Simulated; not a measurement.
# MoS: magnetic order and moments

Aim, for MoS: find which magnetic order is lowest.

Computed with an electronic-structure code (DFT PBE, scalar-relativistic, plane waves, PAW, unless a step's input says otherwise).

2 further runs of the same task are left out: 2 set aside as unsound or not needed.

### Step 1. The structure to begin with

It takes space group P6_3/mmc (No. 194, hexagonal). The conventional cell has a = 3.232 Å, b = 3.232 Å, c = 6.456 Å, α = 90.00°, β = 90.00°, γ = 120.00°. Mo (site symmetry -3m) is surrounded by 6 S at 2.47 Å. S (site symmetry -6m2) has 6 Mo at 2.47 Å in its first shell of neighbours.

Coordinates:

```cif
data_structure
_symmetry_space_group_name_H-M 'P6_3/mmc'
_symmetry_Int_Tables_number 194
_cell_length_a 3.2322
_cell_length_b 3.2322
_cell_length_c 6.4560
_cell_angle_alpha 90.000
_cell_angle_beta 90.000
_cell_angle_gamma 120.000
_cell_volume 58.41
loop_
_atom_site_label
_atom_site_type_symbol
_atom_site_symmetry_multiplicity
_atom_site_Wyckoff_symbol
_atom_site_fract_x
_atom_site_fract_y
_atom_site_fract_z
_atom_site_occupancy
Mo1 Mo 2 a 0.00000 0.00000 0.00000 1
S1 S 2 c 0.33333 0.66667 0.25000 1
```

It is the result of an earlier relaxation at this level (volume 14.60 Å³/atom; gap on the mesh: none (metal)).

This is a hypothetical structure, made by putting the elements on a prototype's sites.

### Step 2. Magnetic start: large parallel starting moments

input.yaml reads:

```yaml
crystal:
  lattice:
    - [3.2322079399, 0.0, 0.0]
    - [-1.6161039699, 2.7991741862, 0.0]
    - [0.0, 0.0, 6.4559984007]
  atoms:
    - { symbol: Mo, position: [0.0, 0.0, 0.0], spin: 3.5 }
    - { symbol: Mo, position: [0.0, 0.0, 0.5], spin: 3.5 }
    - { symbol: S, position: [0.3333333333, 0.6666666667, 0.25] }
    - { symbol: S, position: [0.6666666667, 0.3333333333, 0.75] }
basis:
  ecutwfc: 420
kpoints:
  mp_grid: { grid: [12, 12, 8] }
hamiltonian:
  xc: pbe
scf:
  occupations: { method: gaussian, width: 0.1 }
  lower_state_search: "off"
output:
  forces: true
  stress: true
  eigenvalues: true
  populations: true
magnetization:
  spin_polarized: true
```

On the command line:

```
$ dft run input.yaml --threads 1 --pin off --max-ram 2560MiB --backend cpu --events-out ev --progress --plain --runs-dir out
```

Log, cut to the lines that bear on the results:

```text
Warning: RAYON_NUM_THREADS=1 ignored (pool sized by the plan → 1); use --threads N
[...]
Pseudopotentials: kind: paw
Pseudopotential: Mo, paw, valence charge 14, recommended cutoff 420 eV (normal), Mo.paw
Pseudopotential: S, paw, valence charge 6, recommended cutoff 420 eV (normal), S.paw
Functional definition: PBE
[...]
Crystal: 4 atoms, lattice volume = 58.411 Å³
Basis set: ecut = 420 eV, 1149 PW (Γ), exchange–correlation on 48×48×90 points (8 copies of the dense FFT grid, shifted against one another)
Bands: 29, of which v1, the nominal top of the filled ones, is band 20 counted from 1 (19 counted from 0)
Symmetry: 24 space group operations
Space group: P63/mmc (ITA 194), of the structure as read, at distance tolerance 3.9e-5 Å
Magnetic group: BNS 194.263 (UNI 1493), of the structure as read, at distance tolerance 3.9e-5 Å
k-points: 95 of 1152
[...]
Starting moments: Σ|m| = 7 μB on 2 of 4 sites
[...]
SCF iter   1: F=—  HF=-11716.987209 eV  |F-HF|=—  |Δ(HF+E_count)|=         —  Δρ=9.30e-2 (↑9.30e-2 ↓4.41e-2)  dr2=5.35e0  dr2_m=2.00e0  M=2.535 μB ∫|m|=2.658 μB  β_m=0.30  ethr=3.10e-3  ⟨swp⟩=5.4  Hψ=24735  notcnv=0
[...]
spin=Collinear: Kerker preconditioning applied to the charge; magnetization (m = ρ↑ − ρ↓) channel mixes plain (no charge-response kernel on spin).
[...]
spin-set hold released at iteration 2 (the charge has settled, or the pull on large starting moments outlasts its swing): the magnetisation degrees of freedom join the quasi-Newton model from the next iteration; the mixer history was flushed
[...]
SCF iter  11: F=-11717.483019 eV  HF=-11717.483019 eV  |F-HF|=2.00e-11  |Δ(HF+E_count)|=  2.00e-10  Δρ=2.07e-7 (↑2.07e-7 ↓1.69e-7)  dr2=1.72e-11  dr2_m=1.50e-11  M=-0.000 μB ∫|m|=0.000 μB  ethr=1.00e-12  ⟨swp⟩=1.0  Hψ=14860  notcnv=0
WARN: the starting moments were not kept: the SCF closed with an absolute magnetisation of 6.6e-6 μB, where they sum to 7 μB in size (2 sites). That is at most 0.1 of that sum. Measured as dr2_m measures the in/out step, that magnetisation stands 6.3e-12 eV from none, at or under the [...]
SCF converged after 11 iterations
Magnetization: -0.0000 μB (20.0000 up, 20.0000 down)
Absolute magnetization: 0.0000 μB (∫|ρ↑−ρ↓|, with the PAW one-centre terms)
Spin contamination: 0.0000 ħ² per cell (⟨S²⟩ above its minimum at these occupations)
Per-site moments (μB) at R_I (Å): [(-2.2843429180765425e-6, 1.017745769069653), (-2.2843429179917934e-6, 1.017745769069653), (-1.9496617998938667e-7, 1.0177457690696532), (-1.9496617991080695e-7, 1.017745769069653)]
Free energy (F): -11717.483019 eV
[...]
E sigma→0 (E₀):  -11717.476156 eV
Entropy (-TS):   -0.013726 eV (-3.431 meV/atom)
Fermi energy:    17.602054 eV
[...]
--- Forces (eV/Å), atoms counted from 1 ---
  atom   1  Mo     0.00000000    -0.00000000     0.00000000
  atom   2  Mo     0.00000000    -0.00000000     0.00000000
  atom   3  S      0.00000000    -0.00000000     0.00000000
  atom   4  S     -0.00000000     0.00000000     0.00000000
[...]
--- Stress (GPa, compression-positive) ---
       -0.009617       0.000000       0.000000
        0.000000      -0.009617       0.000000
        0.000000       0.000000      -0.020314
  P = ⅓ Tr σ = -0.0132 GPa (-0.132 kbar)
--- Band table (eV; the first three rows and the last of 190) ---
[...]
--- Löwdin populations: 4 sites ---
  site symbol       q [e]    m [muB]
     0     Mo     13.9098    -0.0000
     1     Mo     13.9098    -0.0000
     2      S      5.9152    -0.0000
     3      S      5.9152    -0.0000
  spilling = 0.008751 (of n_electrons = 40.000000)
```

It took 14 s on 1 thread of Intel Xeon 6975P-C (Granite Rapids), shared host; peak memory 0.54 GiB.

Read-out: -2929.3690 eV/atom at zero smearing, pressure -0.01 GPa and no gap on the mesh. The moments have vanished. The log warns that the starting moments were lost.

### Step 3. Magnetic start: antiferromagnetic in the cell, signs +-

Edit input.yaml of step 2 so:

```diff
@@ -6,4 +6,4 @@
   atoms:
-    - { symbol: Mo, position: [0.0, 0.0, 0.0], spin: 3.5 }
-    - { symbol: Mo, position: [0.0, 0.0, 0.5], spin: 3.5 }
+    - { symbol: Mo, position: [0.0, 0.0, 0.0], spin: 2.0 }
+    - { symbol: Mo, position: [0.0, 0.0, 0.5], spin: -2.0 }
     - { symbol: S, position: [0.3333333333, 0.6666666667, 0.25] }
```

On the command line:

```
$ dft run input.yaml --threads 1 --pin off --max-ram 2560MiB --backend cpu --events-out ev --progress --plain --runs-dir out
```

Log, cut to the lines that bear on the results:

```text
Warning: RAYON_NUM_THREADS=1 ignored (pool sized by the plan → 1); use --threads N
[...]
[... 4 set-up lines as earlier in the session ...]
[...]
Crystal: 4 atoms, lattice volume = 58.411 Å³
Basis set: ecut = 420 eV, 1149 PW (Γ), exchange–correlation on 48×48×90 points (8 copies of the dense FFT grid, shifted against one another)
Bands: 27, of which v1, the nominal top of the filled ones, is band 20 counted from 1 (19 counted from 0)
Symmetry: 12 space group operations
Space group: P-3m1 (ITA 164), of the structure as read, at distance tolerance 3.9e-5 Å
Magnetic group: BNS 194.269 (UNI 1499), of the structure as read, at distance tolerance 3.9e-5 Å
k-points: 131 of 1152
[...]
Starting moments: Σ|m| = 4 μB on 2 of 4 sites
[...]
WARN: the starting moments were not kept: the SCF closed with an absolute magnetisation of 8.4e-6 μB, where they sum to 4 μB in size (2 sites). That is at most 0.1 of that sum. Measured as dr2_m measures the in/out step, that magnetisation stands 9.1e-12 eV from none, at or under the [...]
Per-site moments (μB) at R_I (Å): [(-2.1540838644792984e-6, 1.017745769069653), (2.174878043672589e-6, 1.017745769069653), (-5.856684808953125e-9, 1.017745769069653), (-5.856684774490348e-9, 1.017745769069653)]
Free energy (F): -11717.483019 eV
[...]
E sigma→0 (E₀):  -11717.476156 eV
Entropy (-TS):   -0.013726 eV (-3.431 meV/atom)
Fermi energy:    17.602053 eV
[...]
--- Forces (eV/Å), atoms counted from 1 ---
  atom   1  Mo     0.00000000     0.00000000     0.00000000
  atom   2  Mo     0.00000000    -0.00000000     0.00000000
  atom   3  S      0.00000000     0.00000000     0.00000911
  atom   4  S     -0.00000000    -0.00000000    -0.00000911
[...]
--- Stress (GPa, compression-positive) ---
       -0.009614       0.000000      -0.000000
        0.000000      -0.009614       0.000000
       -0.000000       0.000000      -0.020303
  P = ⅓ Tr σ = -0.0132 GPa (-0.132 kbar)
--- Band table (eV; the first three rows and the last of 262) ---
[... band rows left out ...]
[...]
--- Löwdin populations: 4 sites ---
  site symbol       q [e]    m [muB]
     0     Mo     13.9098    -0.0000
     1     Mo     13.9098     0.0000
     2      S      5.9152    -0.0000
     3      S      5.9152    -0.0000
  spilling = 0.008751 (of n_electrons = 40.000000)
```

It took 20 s on 1 thread of Intel Xeon 6975P-C (Granite Rapids), shared host; peak memory 0.6 GiB.

Result: -2929.3690 eV/atom at zero smearing, pressure -0.01 GPa and no gap on the mesh. The moments have vanished. The log warns that the starting moments were lost.

### Step 4. The magnetic starts in order of energy

All runs keep the base geometry. Signs run over the atoms with starting moments. Energies are extrapolated to zero smearing. The moments by site are integrated in spheres around the atoms, sized by the neighbour distance.

```tsv
start	ends	energy above the lowest (meV/atom)	site moments (μB)	gap on the mesh (eV)	pressure (GPa)	CPU time
no spin	non-magnetic (imposed)	0.00	none	metal	0.0	20 s
large parallel starting moments	non-magnetic	0.00	none over 0.05	metal	0.0	14 s
antiferromagnetic in the cell, signs +-	non-magnetic	0.00	none over 0.05	metal	0.0	21 s
```

### Step 5. Results

| quantity | value |
| --- | --- |
| magnetic state | non-magnetic from all starts in the table |

**Reading.** No start in the table keeps a moment.
